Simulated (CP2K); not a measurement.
# C2H9NSi2 (SMILES C=C([SiH3])[SiH2]N), step by step

We compute a structure relaxation (GFN2-xTB), then vibrational wavenumbers of C2H9NSi2. 

The calculation is run with CP2K 2026.2.

4 further runs of the same task are left out: 4 set aside as unsound or not needed.

**1. The structure to begin with**

C2H9NSi2 has 14 atoms, charge 0, and is taken as a singlet. SMILES: `C=C([SiH3])[SiH2]N`. Geometry: a rough force-field guess. This is one conformer, not always the lowest. The run starts from this shape.

Bond lengths: C1–C2 1.299 Å, C2–Si3 1.830 Å, C2–Si4 1.813 Å, Si4–N5 1.741 Å, C1–H6 1.128 Å, C1–H7 1.118 Å, Si3–H8 1.521 Å, Si3–H9 1.505 Å, Si3–H10 1.478 Å, Si4–H11 1.407 Å, Si4–H12 1.524 Å, N5–H13 1.076 Å, N5–H14 0.991 Å. Some angles: C1–C2–Si3 124.0°, C1–C2–Si4 126.8°, Si3–C2–Si4 109.0°, C2–Si4–N5 109.1°, C2–C1–H6 123.9°, C2–C1–H7 124.7°, C2–Si3–H8 110.0°, C2–Si3–H9 112.3°, C2–Si3–H10 112.9°, C2–Si4–H11 116.6°.

**2. A geometry optimisation at GFN2-xTB (run 1)**

Input file qs.inp:

```
&GLOBAL
   PROJECT qs
   RUN_TYPE GEO_OPT
   PRINT_LEVEL LOW
&END
&FORCE_EVAL
   METHOD QUICKSTEP
   &DFT
      &QS
         METHOD XTB
         EPS_DEFAULT 1.0E-10
         &XTB
            GFN_TYPE TBLITE
            &TBLITE
               METHOD GFN2
            &END
            CHECK_ATOMIC_CHARGES F
         &END
      &END
      ! isolated system
      &POISSON
         PERIODIC NONE
         POISSON_SOLVER ANALYTIC
      &END
      &SCF
         SCF_GUESS ATOMIC
         EPS_SCF 1.0E-07
         MAX_SCF 150
         ADDED_MOS 8
         &DIAGONALIZATION
            ALGORITHM STANDARD
         &END
         &MIXING
            METHOD DIRECT_P_MIXING
            ALPHA 0.4
         &END
         &SMEAR ON
            METHOD FERMI_DIRAC
            ELECTRONIC_TEMPERATURE [K] 300
         &END
      &END
      &PRINT
         &MOMENTS
            PERIODIC F
            REFERENCE COM
            MAX_MOMENT 1
         &END
         &MULLIKEN OFF
         &END
         &HIRSHFELD OFF
         &END
      &END
   &END
   ! atoms, cell and kinds
   &SUBSYS
      ! vacuum box
      &CELL
         ABC 15.8 16.5 17.3
         PERIODIC NONE
      &END
      &COORD
         C      8.026100     9.588850     8.330250
         C      8.067200     8.384250     8.813750
         Si     8.582900     7.985350    10.523450
         Si     7.784700     6.840450     7.906350
         N      6.936300     7.196350     6.428550
         H      7.668500     9.837450     7.290250
         H      8.243000    10.516250     8.915150
         H      9.031700     9.249650    11.240150
         H      9.795500     7.095550    10.561550
         H      7.511900     7.339750    11.311050
         H      8.924100     6.077250     7.593750
         H      6.772600     5.983750     8.657350
         H      6.004500     7.691650     6.639350
         H      6.668300     6.349650     5.988950
      &END
   &END
&END
&MOTION
   &GEO_OPT
      OPTIMIZER BFGS
      MAX_ITER 100
      MAX_FORCE 1.0E-04
      RMS_FORCE 6.7E-05
   &END
   &PRINT
      &TRAJECTORY
         &EACH
            GEO_OPT 1
         &END
      &END
      &FORCES ON
         &EACH
            GEO_OPT 1
         &END
      &END
      &RESTART OFF
      &END
      &RESTART_HISTORY OFF
      &END
   &END
&END
```

Command:

```bash
$ OMP_NUM_THREADS=1 cp2k.psmp -i qs.inp -o qs.out
```

Log:

```text
CP2K| version string:                                       CP2K version 2026.2
[...]
 GLOBAL| Method name                                                        CP2K
[...]
 GLOBAL| Run type                                                        GEO_OPT
[...]
                             - Atoms:                                         14
[...]
                             - Spherical basis functions:                     39
[...]
 Number of electrons:                                                         30
[...]
  *** SCF run converged in    21 steps ***
[...]
 ENERGY| Total FORCE_EVAL ( QS ) energy [hartree]            -15.195674884280395
[...]
 OPT| Step number                                                              0
[...]
 OPT| Total energy [hartree]                                      -15.1956748843
[...]
 OPT| Step number                                                             20
[...]
 OPT| Total energy [hartree]                                      -15.2168866545
[...]
 OPT| Step number                                                             21
[...]
 OPT| Total energy [hartree]                                      -15.2168870342
[...]
 ***                    GEOMETRY OPTIMIZATION COMPLETED                      ***
[...]
  *** SCF run converged in     1 steps ***
[...]
  Fermi energy:                                                -0.25846221371690
[...]
 TB_DIPOLE| Moment [Debye]         -0.67096227      -0.63269619      -0.38228980
 TB_DIPOLE| Derivative [a.u.]       0.00000000       0.00000000       0.00000000
 ENERGY| Total FORCE_EVAL ( QS ) energy [hartree]            -15.216887034191336
[...]
```

It took 2.3 s on 1 thread of Intel Xeon Platinum 8375C at 2.90GHz (Ice Lake), shared host; peak memory 0.18 GiB.

Steps, from the record of the run:

| step | energy from the first frame kept (eV) | largest force (eV/Å) |
| --- | --- | --- |
| 1 | 0.0000 | 0.9049 |
| 2 | -0.0957 | 0.5193 |
| 3 | -0.1192 | 0.3737 |
| 4 | -0.1474 | 0.3340 |
| 5 | -0.1544 | 0.1807 |
| 6 | -0.1618 | 0.0903 |
| 7 | -0.1644 | 0.1303 |
| 8 | -0.1678 | 0.1084 |
| 9 | -0.1706 | 0.1141 |
| 10 | -0.1736 | 0.0930 |
| 11 | -0.1758 | 0.0657 |
| 12 | -0.1773 | 0.0804 |
| 13 | -0.1781 | 0.0436 |
| 14 | -0.1784 | 0.0447 |
| 15 | -0.1786 | 0.0287 |
| 16 | -0.1787 | 0.0194 |
| 17 | -0.1788 | 0.0192 |
| 18 | -0.1788 | 0.0152 |
| 19 | -0.1789 | 0.0108 |
| 20 | -0.1789 | 0.0067 |
| 21 | -0.1789 | 0.0063 |
| 22 | -0.1789 | 0.0063 |

After the run. Bond lengths: C1–C2 1.329 Å, C2–Si3 1.885 Å, C2–Si4 1.890 Å, Si4–N5 1.725 Å, C1–H6 1.080 Å, C1–H7 1.082 Å, Si3–H8 1.466 Å, Si3–H9 1.466 Å, Si3–H10 1.466 Å, Si4–H11 1.464 Å, Si4–H12 1.474 Å, N5–H13 1.007 Å, N5–H14 1.007 Å. Some angles: C1–C2–Si3 120.8°, C1–C2–Si4 121.2°, Si3–C2–Si4 117.9°, C2–Si4–N5 107.7°, C2–C1–H6 122.3°, C2–C1–H7 122.5°, C2–Si3–H8 110.0°, C2–Si3–H9 109.3°, C2–Si3–H10 109.6°, C2–Si4–H11 111.7°.

**3. Vibrational wavenumbers at GFN2-xTB (run 2)**

Input file calc.py:

```python
import numpy as np
from ase import Atoms
from ase.calculators.cp2k import CP2K
from ase.vibrations import Vibrations
from ase.thermochemistry import IdealGasThermo

atoms = Atoms(['C', 'C', 'Si', 'Si', 'N', 'H', 'H', 'H', 'H', 'H', 'H', 'H', 'H', 'H'],
              positions=[(7.978725, 9.495136, 8.335093),
                         (8.070106, 8.286064, 8.880313),
                         (8.660756, 8.070104, 10.657580),
                         (7.650690, 6.730557, 7.891481),
                         (6.864998, 7.229633, 6.438926),
                         (7.654241, 9.645777, 7.315720),
                         (8.227402, 10.397175, 8.877770),
                         (9.010208, 9.372353, 11.232235),
                         (9.833459, 7.191099, 10.674385),
                         (7.594351, 7.460714, 11.458618),
                         (8.857700, 6.032725, 7.443358),
                         (6.853976, 5.838637, 8.753956),
                         (6.074511, 7.850211, 6.509010),
                         (6.686170, 6.536064, 5.731434)])
atoms.set_cell([15.8, 16.6, 17.7])
atoms.center()
template = """
&FORCE_EVAL
    METHOD QS
    &DFT
        &QS
            METHOD XTB
            EPS_DEFAULT 1.0E-10
            &XTB
                GFN_TYPE TBLITE
                &TBLITE
                    METHOD GFN2
                &END TBLITE
                CHECK_ATOMIC_CHARGES F
            &END XTB
        &END QS
        &POISSON
            PERIODIC NONE
            POISSON_SOLVER ANALYTIC
        &END POISSON
        &SCF
            SCF_GUESS ATOMIC
            EPS_SCF 1.0E-08
            MAX_SCF 150
            ADDED_MOS 8
            &DIAGONALIZATION
                ALGORITHM STANDARD
            &END DIAGONALIZATION
            &MIXING
                METHOD DIRECT_P_MIXING
                ALPHA 0.4
            &END MIXING
            &SMEAR ON
                METHOD FERMI_DIRAC
                ELECTRONIC_TEMPERATURE [K] 300
            &END SMEAR
        &END SCF
        &PRINT
            &MOMENTS
                PERIODIC F
                REFERENCE COM
                MAX_MOMENT 1
            &END MOMENTS
            &MULLIKEN OFF
            &END MULLIKEN
            &HIRSHFELD OFF
            &END HIRSHFELD
        &END PRINT
    &END DFT
    &SUBSYS
    &END SUBSYS
&END FORCE_EVAL
"""
calc = CP2K(command="cp2k.psmp -s", label="molecule", inp=template, basis_set=None, basis_set_file=None, potential_file=None, pseudo_potential=None, xc=None, cutoff=None, max_scf=None, charge=None, uks=False,
            force_eval_method=None, print_level="LOW", poisson_solver=None, stress_tensor=False)
atoms.calc = calc
energy = atoms.get_potential_energy()
print(f"energy {energy:.6f} eV")
vib = Vibrations(atoms, delta=0.01)
vib.run()
vib.summary()
modes = vib.get_energies()[-36:]
thermo = IdealGasThermo(vib_energies=modes, potentialenergy=energy, atoms=atoms, geometry="nonlinear", symmetrynumber=1, spin=0, ignore_imag_modes=True)
thermo.get_gibbs_energy(temperature=200, pressure=101325.0)
```

Command:

```bash
$ OMP_NUM_THREADS=1 python calc.py
```

Log:

```text
energy -414.072554 eV
---------------------
  #    meV     cm^-1
---------------------
  0    1.2i     10.1i
  1    0.6i      4.7i
  2    0.4i      3.0i
  3    0.0i      0.0i
  4    0.0       0.0
  5    0.0       0.1
  6    4.7      37.6
  7    9.6      77.3
  8   18.6     149.7
  9   24.4     197.1
 10   26.5     213.8
 11   34.1     275.2
 12   40.7     328.0
 13   57.4     463.3
 14   61.9     499.4
 15   66.0     532.4
 16   70.2     566.1
 17   72.2     582.0
 18   74.8     603.2
 19   83.5     673.7
 20   88.5     714.1
 21   97.1     782.8
 22   97.4     785.6
 23   98.1     790.9
 24   98.8     796.9
 25  102.8     829.0
 26  104.6     843.8
 27  111.5     898.9
 28  115.4     931.1
 29  139.8    1128.0
 30  177.8    1434.4
 31  189.3    1527.1
 32  204.0    1645.6
 33  266.5    2149.2
 34  276.6    2231.0
 35  277.1    2235.1
 36  277.7    2240.0
 37  278.6    2247.3
 38  377.3    3043.0
 39  380.1    3065.6
 40  430.8    3474.9
 41  435.0    3508.9
---------------------
Zero-point energy: 2.635 eV
Enthalpy components at T = 200.00 K:
===============================
Enthalpy components at T = 200.00 K:
===============================
E_pot               -414.073 eV
E_ZPE                  2.635 eV
Cv_trans (0->T)        0.026 eV
Cv_rot (0->T)          0.026 eV
Cv_vib (0->T)          0.074 eV
-------------------------------
U                   -411.312 eV
===============================
(C_v -> C_p)           0.017 eV
-------------------------------
H                   -411.295 eV
===============================

Entropy components at T = 200.00 K and P = 101325.0 Pa:
=================================================
{"":15s}{"S":13s}     {"T*S:13s}
S_trans (1 bar)    0.0016416 eV/K        0.328 eV
S_rot              0.0011435 eV/K        0.229 eV
S_elec             0.0000000 eV/K        0.000 eV
S_vib              0.0006856 eV/K        0.137 eV
S (1 bar -> P)    -0.0000011 eV/K       -0.000 eV
-------------------------------------------------
S                  0.0034697 eV/K        0.694 eV
=================================================

Free energy components at T = 200.00 K and P = 101325.0 Pa:
=======================
    H       -411.295 eV
 -T*S         -0.694 eV
-----------------------
    G       -411.988 eV
=======================
```

molecule.out (excerpt; [...] marks lines left out):

```text
CP2K| version string:                                       CP2K version 2026.2
[...]
 GLOBAL| Method name                                                        CP2K
[...]
 GLOBAL| Run type                                                   ENERGY_FORCE
[...]
  *** SCF run converged in    14 steps ***
[...]
```

Run time: 9.3 s. Hardware: 1 thread of Intel Xeon Platinum 8375C at 2.90GHz (Ice Lake), shared host; peak memory 0.19 GiB.

**4. Outcome**

| quantity | value |
| --- | --- |
| run 1, GFN2-xTB: total energy at the end | -15.21689 Eh |
| run 1, GFN2-xTB: dipole moment (from atomic charges alone) | 1.00 D |
| run 2, GFN2-xTB: lowest harmonic wavenumber | 38 cm⁻¹ |
| run 2, GFN2-xTB: highest harmonic wavenumber | 3509 cm⁻¹ |
| run 2, GFN2-xTB: zero-point energy | 254.2 kJ/mol |
| run 2, GFN2-xTB: ideal-gas entropy at 200 K (symmetry number 1 as used) | 80.0 cal/(mol K) |

The dipole (run 1, GFN2-xTB) comes from point charges on the atoms alone, without atomic dipoles, so it is partial. The optimisation (run 1, GFN2-xTB) took 21 steps and changed the energy by -0.577 eV. All 36 modes (run 2, GFN2-xTB) are real, so the shape is a minimum at this level.
